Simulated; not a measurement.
Hf2Pd2Se2Br2O3:

```
CELL_PARAMETERS angstrom
7.58666 -1.70971 -1.17576
7.58666 1.70971 -1.17576
-2.02446 0.00000 13.05155
ATOMIC_POSITIONS crystal
Hf 0.94514 0.94514 0.06144
Hf 0.60628 0.60628 0.28309
Pd 0.17920 0.17920 0.50964
Pd 0.32286 0.32286 0.74307
Se 0.92232 0.92232 0.84566
Se 0.78991 0.78991 0.58800
Br 0.58645 0.58645 0.04520
Br 0.24604 0.24604 0.28651
O 0.59701 0.59701 0.42127
O 0.38554 0.38554 0.07302
O 0.03094 0.03094 0.22169
```

The cell was built by a generator and needn't be a form met in nature.

- Program: an electronic-structure code
- Task: relaxation of cell and atoms
- Functional: PBEsol
- Dispersion: D3(BJ)
- Potentials or basis: built-in PAW
- Cutoff: 420 eV (not typed: the program's choice for these potentials)
- k mesh: 6 × 6 × 2
- Occupations: fermi-dirac, width 0.05 eV
- Spin: no spin polarisation

At the start: volume 30.04 Å³/atom.

Q: How do energy, volume and symmetry change on relaxing?

A: It ends after 28 steps and the volume is 18.64 Å³/atom (-38.0 %); space group Cm (No. 8, to 0.05 Å).

The path:
| step | energy change (eV) | largest force (eV/Å) | volume (Å³) |
| --- | --- | --- | --- |
| 1 | 0.0000 | 0.3533 | 330.44 |
| 2 | -0.2365 | 0.7478 | 299.21 |
| 3 | -0.3819 | 0.6115 | 290.01 |
| 4 | -0.5473 | 0.4357 | 271.66 |
| 5 | -0.6820 | 0.3576 | 255.75 |
| 6 | -0.8184 | 0.3164 | 239.67 |
| 7 | -0.8883 | 0.1515 | 232.47 |
| 8 | -0.9045 | 0.1400 | 230.84 |
| 9 | -0.9229 | 0.0754 | 228.08 |
| 10 | -0.9490 | 0.0528 | 224.26 |
| 11 | -0.9873 | 0.1425 | 219.01 |
| 12 | -1.0336 | 0.2333 | 214.05 |
| 13 | -1.0877 | 0.3162 | 208.91 |
| 14 | -1.1415 | 0.1915 | 204.97 |
| 15 | -1.1470 | 0.2587 | 207.29 |
| 16 | -1.1589 | 0.2585 | 206.94 |
| 17 | -1.1673 | 0.0637 | 206.00 |
| 18 | -1.1694 | 0.0459 | 206.15 |
| 19 | -1.1725 | 0.0617 | 205.96 |
| 20 | -1.1732 | 0.0346 | 206.10 |
| 21 | -1.1734 | 0.0231 | 206.18 |
| 22 | -1.1736 | 0.0167 | 206.21 |
| 23 | -1.1737 | 0.0124 | 206.15 |
| 24 | -1.1739 | 0.0076 | 206.08 |
| 25 | -1.1452 | 0.0051 | 206.08 |
| 26 | -1.1473 | 0.0358 | 204.99 |
| 27 | -1.1473 | 0.0104 | 205.01 |
| 28 | -1.1460 | 0.0104 | 205.01 |

Final structure:
```
Hf Pd Se Br O
1.0
     5.90462   -1.67856   -0.19457
     5.90462    1.67856   -0.19457
    -0.30592    0.00000   10.35260
Hf Pd Se Br O
2 2 2 2 3
Direct
  0.96692 0.96692 0.03776
  0.59759 0.59759 0.31780
  0.10893 0.10893 0.55647
  0.34866 0.34866 0.74026
  0.99150 0.99150 0.77754
  0.75595 0.75595 0.58678
  0.64855 0.64855 0.02010
  0.27420 0.27420 0.29931
  0.51501 0.51501 0.46983
  0.38381 0.38381 0.04049
  0.02056 0.02056 0.23227
```

Caveat: the volume moved by over 15 %; the plane-wave basis is chosen anew once the cell has moved, so the energies of steps on either side of that aren't comparable; the PAW data sets come from PBE, with cores solved anew for the run's functional, which leaves a small shift of forces and pressure.

Cost: the PBEsol+D3(BJ) cell relaxation behind this (11 atoms in its input) needed 9.8 min of wall time on 8 threads of Arm Neoverse V1, with a peak memory of 1.9 GiB. Command: `dft run input.yaml --threads 8 --pin off --max-ram 20480MiB --backend cpu --events-out ev --progress --plain --runs-dir out`. The host was shared with other jobs. The program was a development build.
